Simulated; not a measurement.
This script for a single point in a Gaussian basis of CH₄ClGe, SMILES [CH2][GeH2][Cl] with the Python package of the program (0.2.0) holds a mistake.

Script `energy_ch4clge.py`:
```python
import dft as az


def main() -> None:
    geometry_ang = [
        ("C", [-1.1272, -0.2682, -0.4609]),
        ("Ge", [0.508, -0.1348, 0.4884]),
        ("Cl", [1.7883, 1.2898, -0.5027]),
        ("H", [-0.9136, -0.5379, -1.5201]),
        ("H", [-1.6496, 0.7716, -0.4957]),
        ("H", [0.25, 0.3405, 1.9459]),
        ("H", [1.2052, -1.529, 0.4993]),
    ]
    molecule = az.Crystal.molecule()
    for symbol, xyz in geometry_ang:
        molecule = molecule.atom(symbol, xyz)

    model = (
        molecule.calculation()
        .basis(gaussian="cc-pVDZ")
        .functional("pbe", dispersion="d3bj")
        .spin("collinear", total=1)
        .basis(500)
    )
    outcome = model.run(threads=1)
    r = outcome.report

    print(f"E = {r['free_energy_ev']:.6f} eV = {r['free_energy_ev'] / 27.211386246:.7f} Ha")
    print("converged:", r["converged"], " doubts:", r["published_state_doubts"] or "none")


if __name__ == "__main__":
    main()
```

```console
$ python energy_ch4clge.py
Traceback (most recent call last):
  File "energy_ch4clge.py", line 33, in <module>
    main()
    ~~~~^^
  File "energy_ch4clge.py", line 25, in main
    outcome = model.run(threads=1)
  ...
dft.RefusalError: invalid value for `basis.gaussian`: such a run doesn't read basis.ecutwfc; remove what it names
$ echo $?
1
```
(Library frames cut from the traceback.)

Why does it end like this?

The fault: a plane-wave cutoff beside a Gaussian basis. The correction:

```diff
--- before
+++ after
@@ -22,3 +22,2 @@
         .spin("collinear", total=1)
-        .basis(500)
     )
```

With that change:

```console
$ python energy_ch4clge.py
E = -70125.889382 eV = -2577.0789017 Ha
converged: True  doubts: none
```

Notes:
- Total energies depend on the basis set; only differences at equal settings carry meaning.
- The geometry is a force-field or estimated start, not a minimum of this method, and the basis set is short of its limit.
- The species is open-shell (spin multiplicity 2).
- The whole script took 1.8 s on 1 thread of Intel(R) Xeon(R) 6975P-C (Granite Rapids) (shared host), peak memory 0.21 GiB.

(Lines on the test bed's own set-up are left out of the output.)
